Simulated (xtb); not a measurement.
# ZnSiH3ClO (SMILES [SiH3][O][Zn][Cl]): GFN2-xTB


Program for the calculation: xtb 6.7.1.

6 further runs of the same task are left out: 2 that didn't finish, 4 set aside as unsound or not needed.

## (1) The structure to begin with

ZnSiH3ClO has 7 atoms, charge 0, and is taken as a singlet. SMILES: `[SiH3][O][Zn][Cl]`. The shape comes from GFN2-xTB, which is rough for such elements, and wasn't checked as a minimum.

Bond lengths: Si1–O2 1.617 Å, O2–Zn3 1.722 Å, Zn3–Cl4 2.054 Å, Si1–H5 1.467 Å, Si1–H6 1.467 Å, Si1–H7 1.463 Å. Angles: Si1–O2–Zn3 153.5°, O2–Zn3–Cl4 145.4°, O2–Si1–H5 109.1°, O2–Si1–H6 109.2°, O2–Si1–H7 102.1°, H5–Si1–H6 109.9°, H5–Si1–H7 113.1°, H6–Si1–H7 113.1°.

## (2) Energy and forces at GFN2-xTB

The input, .CHRG:

```
0
```

The input, .UHF:

```
0
```

The input, input.xyz:

```xyz
7
start
Si    -0.54887000     1.07539000     0.34002000
O     -0.02411000    -0.41025000    -0.02327000
Zn     1.12381000    -1.52803000    -0.65416000
Cl     1.54785000    -3.51039000    -0.98435000
H     -0.60497000     1.87906000    -0.88606000
H      0.37463000     1.69162000     1.29883000
H     -1.86834000     0.80260000     0.90900000
```

Launch:

```console
$ xtb input.xyz --json --gfn 2 --grad > input.out
```

Log:

```text
* xtb version 6.7.1
[...]
          :  # basis functions                  31          :
[...]
          :  # electrons                        22          :
[...]
          :  Hamiltonian                  GFN2-xTB          :
[...]
          :  net charge                          0          :
          :  unpaired electrons                  0          :
[...]
   *** convergence criteria satisfied after 14 iterations ***
[...]
         ::                     SUMMARY                     ::
         :::::::::::::::::::::::::::::::::::::::::::::::::::::
         :: total energy             -12.515129786788 Eh    ::
         :: gradient norm              0.000212686868 Eh/a0 ::
         :: HOMO-LUMO gap              2.848632440591 eV    ::
         ::.................................................::
         :: SCC energy               -12.563604284870 Eh    ::
         :: -> isotropic ES            0.099365797800 Eh    ::
         :: -> anisotropic ES          0.002713696782 Eh    ::
         :: -> anisotropic XC         -0.001755105907 Eh    ::
         :: -> dispersion             -0.004167779807 Eh    ::
         :: repulsion energy           0.048474498083 Eh    ::
         :: add. restraining           0.000000000000 Eh    ::
         :: total charge              -0.000000000000 e     ::
         :::::::::::::::::::::::::::::::::::::::::::::::::::::
[...]
        11        2.0000           -0.4160103             -11.3202 (HOMO)
        12                         -0.3113250              -8.4716 (LUMO)
[...]
     #   Z          covCN         q      C6AA      α(0)
     1  14          3.582     0.505    98.250    19.054
     2   8          1.507    -0.464    22.253     6.362
     3  30          1.570     0.343   120.989    21.487
     4  17          0.773    -0.146   103.565    15.567
     5   1          0.917    -0.086     5.096     3.531
     6   1          0.917    -0.086     5.089     3.528
     7   1          0.919    -0.066     4.513     3.322
[...]
     #   Z sym  total        # sym  WBO       # sym  WBO       # sym  WBO
 ---------------------------------------------------------------------------
     1  14      3.841 --     2      1.098     5      0.891     6      0.891
                             7      0.878
     2   8      2.295 --     1      1.098     3      0.886     4      0.219
     3  30      1.967 --     4      1.031     2      0.886
     4  17      1.289 --     3      1.031     2      0.219
     5   1      0.992 --     1      0.891
     6   1      0.992 --     1      0.891
     7   1      0.984 --     1      0.878
 ---------------------------------------------------------------------------
[...]
molecular dipole:
                 x           y           z       tot (Debye)
 q only:        0.069       0.687       0.013
   full:        0.324       0.554      -0.122       1.662
molecular quadrupole (traceless):
[...]
          | TOTAL ENERGY              -12.515129786788 Eh   |
          | GRADIENT NORM               0.000212686868 Eh/α |
          | HOMO-LUMO GAP               2.848632440591 eV   |
           -------------------------------------------------
[...]
```

Standard error:

```text
normal termination of xtb
```

Wall time 0.026 s (1 thread of Arm Neoverse V1, shared host).

## (3) A single-point energy at GFN2-xTB (ddCOSMO nitromethane)

.CHRG is that of step 2.

.UHF is that of step 2.

The input, mol.xyz:

```xyz
7

Si    -0.54887000     1.07539000     0.34002000
O     -0.02411000    -0.41025000    -0.02327000
Zn     1.12381000    -1.52803000    -0.65416000
Cl     1.54785000    -3.51039000    -0.98435000
H     -0.60497000     1.87906000    -0.88606000
H      0.37463000     1.69162000     1.29883000
H     -1.86834000     0.80260000     0.90900000
```

Launch:

```console
$ xtb mol.xyz --scc --cosmo nitromethane --dipole > mol.out
```

Log, shortened:

```text
* xtb version 6.7.1
[...]
      * Solvation model:               COSMO
        Solvent                        nitromethane
[...]
        Solvent mass                       6.1040E+01 g/mol
[...]
          :  # basis functions                  31          :
[...]
          :  # electrons                        22          :
[...]
          :  Hamiltonian                  GFN2-xTB          :
[...]
          :  net charge                          0          :
          :  unpaired electrons                  0          :
[...]
   *** convergence criteria satisfied after 17 iterations ***
[...]
         ::                     SUMMARY                     ::
         :::::::::::::::::::::::::::::::::::::::::::::::::::::
         :: total energy             -12.531285725771 Eh    ::
         :: w/o Gsasa/hb/shift       -12.519034798860 Eh    ::
         :: gradient norm              0.008269142977 Eh/a0 ::
         :: HOMO-LUMO gap              2.735613901857 eV    ::
         ::.................................................::
         :: SCC energy               -12.579760223854 Eh    ::
         :: -> isotropic ES            0.107368194870 Eh    ::
         :: -> anisotropic ES          0.001941022440 Eh    ::
         :: -> anisotropic XC         -0.002208619617 Eh    ::
         :: -> dispersion             -0.004142414223 Eh    ::
         :: -> Gsolv                  -0.016549580941 Eh    ::
         ::    -> Gelec               -0.004298654030 Eh    ::
         ::    -> Gsasa               -0.012250926911 Eh    ::
         ::    -> Ghb                  0.000000000000 Eh    ::
         ::    -> Gshift               0.000000000000 Eh    ::
[...]
        11        2.0000           -0.4124498             -11.2233 (HOMO)
        12                         -0.3119178              -8.4877 (LUMO)
[...]
molecular dipole:
                 x           y           z       tot (Debye)
 q only:        0.033       0.887       0.045
   full:        0.307       0.668      -0.106       1.887
molecular quadrupole (traceless):
[...]
          | TOTAL ENERGY              -12.531285725771 Eh   |
          | GRADIENT NORM               0.008269142977 Eh/α |
          | HOMO-LUMO GAP               2.735613901857 eV   |
           -------------------------------------------------
[...]
```

Standard error:

```text
normal termination of xtb
```

Wall time 0.062 s (1 thread of Arm Neoverse V1, shared host).

## (4) Results

Level: GFN2-xTB.

| quantity | value |
| --- | --- |
| gas phase: total energy | -12.51513 Eh |
| gas phase: dipole moment | 1.66 D |
| gas phase: HOMO energy | -11.32 eV |
| gas phase: LUMO energy | -8.47 eV |
| gas phase: HOMO–LUMO gap | 2.85 eV |
| gas phase: dispersion energy | -10.94 kJ/mol |
| gas phase: largest force on an atom | 0.007 eV/Å |
| gas phase: mean polarisability (D4 model) | 72.9 bohr³ |
| ddCOSMO, nitromethane: total energy | -12.53129 Eh |
| ddCOSMO, nitromethane: dipole moment | 1.89 D |
| ddCOSMO, nitromethane: HOMO energy | -11.22 eV |
| ddCOSMO, nitromethane: LUMO energy | -8.49 eV |
| ddCOSMO, nitromethane: HOMO–LUMO gap | 2.74 eV |
| ddCOSMO, nitromethane: dispersion energy | -10.88 kJ/mol |
| ddCOSMO, nitromethane: solvent term in the energy | -43.5 kJ/mol |
| ddCOSMO, nitromethane: mean polarisability (D4 model) | 72.7 bohr³ |
| energy change from gas to solvent at fixed shape | -0.440 eV |

What this shows: The solvent model (ddCOSMO, nitromethane) lowers the energy by 0.44 eV (−10.1 kcal/mol) at the same shape. 
